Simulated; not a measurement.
# TlSi31: the cost of one run

Computed with an electronic-structure code (DFT r2SCAN, scalar-relativistic, plane waves, PAW, unless a step's input says otherwise).

6 further runs of the same task are left out: 6 set aside as unsound or not needed.

**1. The starting structure**

The structure is cubic, space group Fd-3m (No. 227). The conventional cell has a = 5.444 Å, b = 5.444 Å, c = 5.444 Å, α = 90.00°, β = 90.00°, γ = 90.00°. Around Si (site symmetry -43m) lie 4 Si at 2.36 Å.

Structure file:

```cif
data_structure
_symmetry_space_group_name_H-M 'Fd-3m:1'
_symmetry_Int_Tables_number 227
_cell_length_a 5.4437
_cell_length_b 5.4437
_cell_length_c 5.4437
_cell_angle_alpha 90.000
_cell_angle_beta 90.000
_cell_angle_gamma 90.000
_cell_volume 161.32
loop_
_atom_site_label
_atom_site_type_symbol
_atom_site_symmetry_multiplicity
_atom_site_Wyckoff_symbol
_atom_site_fract_x
_atom_site_fract_y
_atom_site_fract_z
_atom_site_occupancy
Si1 Si 8 a 0.25000 0.25000 0.25000 1
```

It goes back to an entry of the Materials Project.

This cell was relaxed beforehand with the same method: volume 20.16 Å³/atom, gap on the mesh 0.81 eV.

The host's static dielectric tensor, from an earlier linear-response run, has a mean of 11.71.

The perfect supercell (rows 1 -3 1; 1 1 -3; 1 1 1 in vectors of this cell) was computed beforehand with the same settings: E(σ→0) = -20450.0733 eV for 32 atoms, gap 1.61 eV on its own mesh.

**2. The defect cell**

The atom at (0.000, 0.000, 0.750) of the supercell is replaced. A small random displacement (spread 0.06 Å) lets the symmetry of the site break.

**3. Relaxing the defect, charge 0**

File input.yaml:

```yaml
crystal:
  lattice:
    - [-5.44370238, 5.44370238, -5.44370238]
    - [-5.44370238, -5.44370238, 5.44370238]
    - [5.44370238, 5.44370238, 5.44370238]
  atoms:
    - { symbol: Tl, position: [-0.0127365059, 0.0013579008, 0.750700925], spin: 0.2 }
    - { symbol: Si, position: [0.75, 0.25, 0.75] }
    - { symbol: Si, position: [0.75, 0.0, 0.0] }
    - { symbol: Si, position: [0.5, 0.5, 0.75] }
    - { symbol: Si, position: [0.5, 0.25, 0.0] }
    - { symbol: Si, position: [0.5, 0.0, 0.25] }
    - { symbol: Si, position: [0.25, 0.75, 0.75] }
    - { symbol: Si, position: [0.25, 0.5, 0.0] }
    - { symbol: Si, position: [0.25, 0.25, 0.25] }
    - { symbol: Si, position: [0.25, 0.0, 0.5] }
    - { symbol: Si, position: [0.0, 0.75, 0.0] }
    - { symbol: Si, position: [0.0, 0.5, 0.25] }
    - { symbol: Si, position: [0.0, 0.25, 0.5] }
    - { symbol: Si, position: [0.75, 0.75, 0.25] }
    - { symbol: Si, position: [0.75, 0.5, 0.5] }
    - { symbol: Si, position: [0.5, 0.75, 0.5] }
    - { symbol: Si, position: [0.0135232143, 0.0009148973, 0.4956927559], spin: 0.2 }
    - { symbol: Si, position: [0.75, 0.25, 0.5] }
    - { symbol: Si, position: [0.7308789566, -0.0132227787, 0.749309114], spin: 0.2 }
    - { symbol: Si, position: [0.5, 0.5, 0.5] }
    - { symbol: Si, position: [0.5, 0.25, 0.75] }
    - { symbol: Si, position: [0.5, 0.0, 0.0] }
    - { symbol: Si, position: [0.25, 0.75, 0.5] }
    - { symbol: Si, position: [0.25, 0.5, 0.75] }
    - { symbol: Si, position: [0.2436380888, 0.2487294695, -0.0024192343], spin: 0.2 }
    - { symbol: Si, position: [0.25, 0.0, 0.25] }
    - { symbol: Si, position: [-0.0006908244, 0.7455245039, 0.7448901897], spin: 0.2 }
    - { symbol: Si, position: [0.0, 0.5, 0.0] }
    - { symbol: Si, position: [0.0, 0.25, 0.25] }
    - { symbol: Si, position: [0.75, 0.75, 0.0] }
    - { symbol: Si, position: [0.75, 0.5, 0.25] }
    - { symbol: Si, position: [0.5, 0.75, 0.25] }
  host:
    lattice:
      - [0.0, 2.72185119, 2.72185119]
      - [2.72185119, 0.0, 2.72185119]
      - [2.72185119, 2.72185119, 0.0]
    atoms:
      - { symbol: Si, position: [0.75, 0.75, 0.75] }
      - { symbol: Si, position: [0.5, 0.5, 0.5] }
basis:
  ecutwfc: 500
  xc_grid: 3
kpoints:
  mp_grid: { grid: [2, 2, 2], shift: [0.5, 0.5, 0.5] }
hamiltonian:
  xc: r2scan
scf:
  occupations: { method: gaussian, width: 0.01 }
output:
  forces: true
  stress: false
  eigenvalues: true
  populations: true
  charged_corrections:
    defect_position: [0.0, 0.0, 0.75]
    epsilon: [[11.7104, 0.0, 0.0], [0.0, 11.7104, 0.0], [0.0, 0.0, 11.7104]]
  write_density: true
  write_potential: true
  elf: true
  volumetric_format: npy
magnetization:
  spin_polarized: true
relax:
  adjacent_minimum: "off"
  f_tol: 0.025
  max_steps: 45
```

Launch:

```
$ dft run input.yaml --threads 8 --pin off --max-ram 20480MiB --backend cpu --events-out ev --progress --plain --runs-dir out
```

**Question.** How long does this run take on 8 threads of AMD EPYC (Zen 3), shared host, and how much memory does it need?

About 12 min, with a peak of 3.9 GiB.
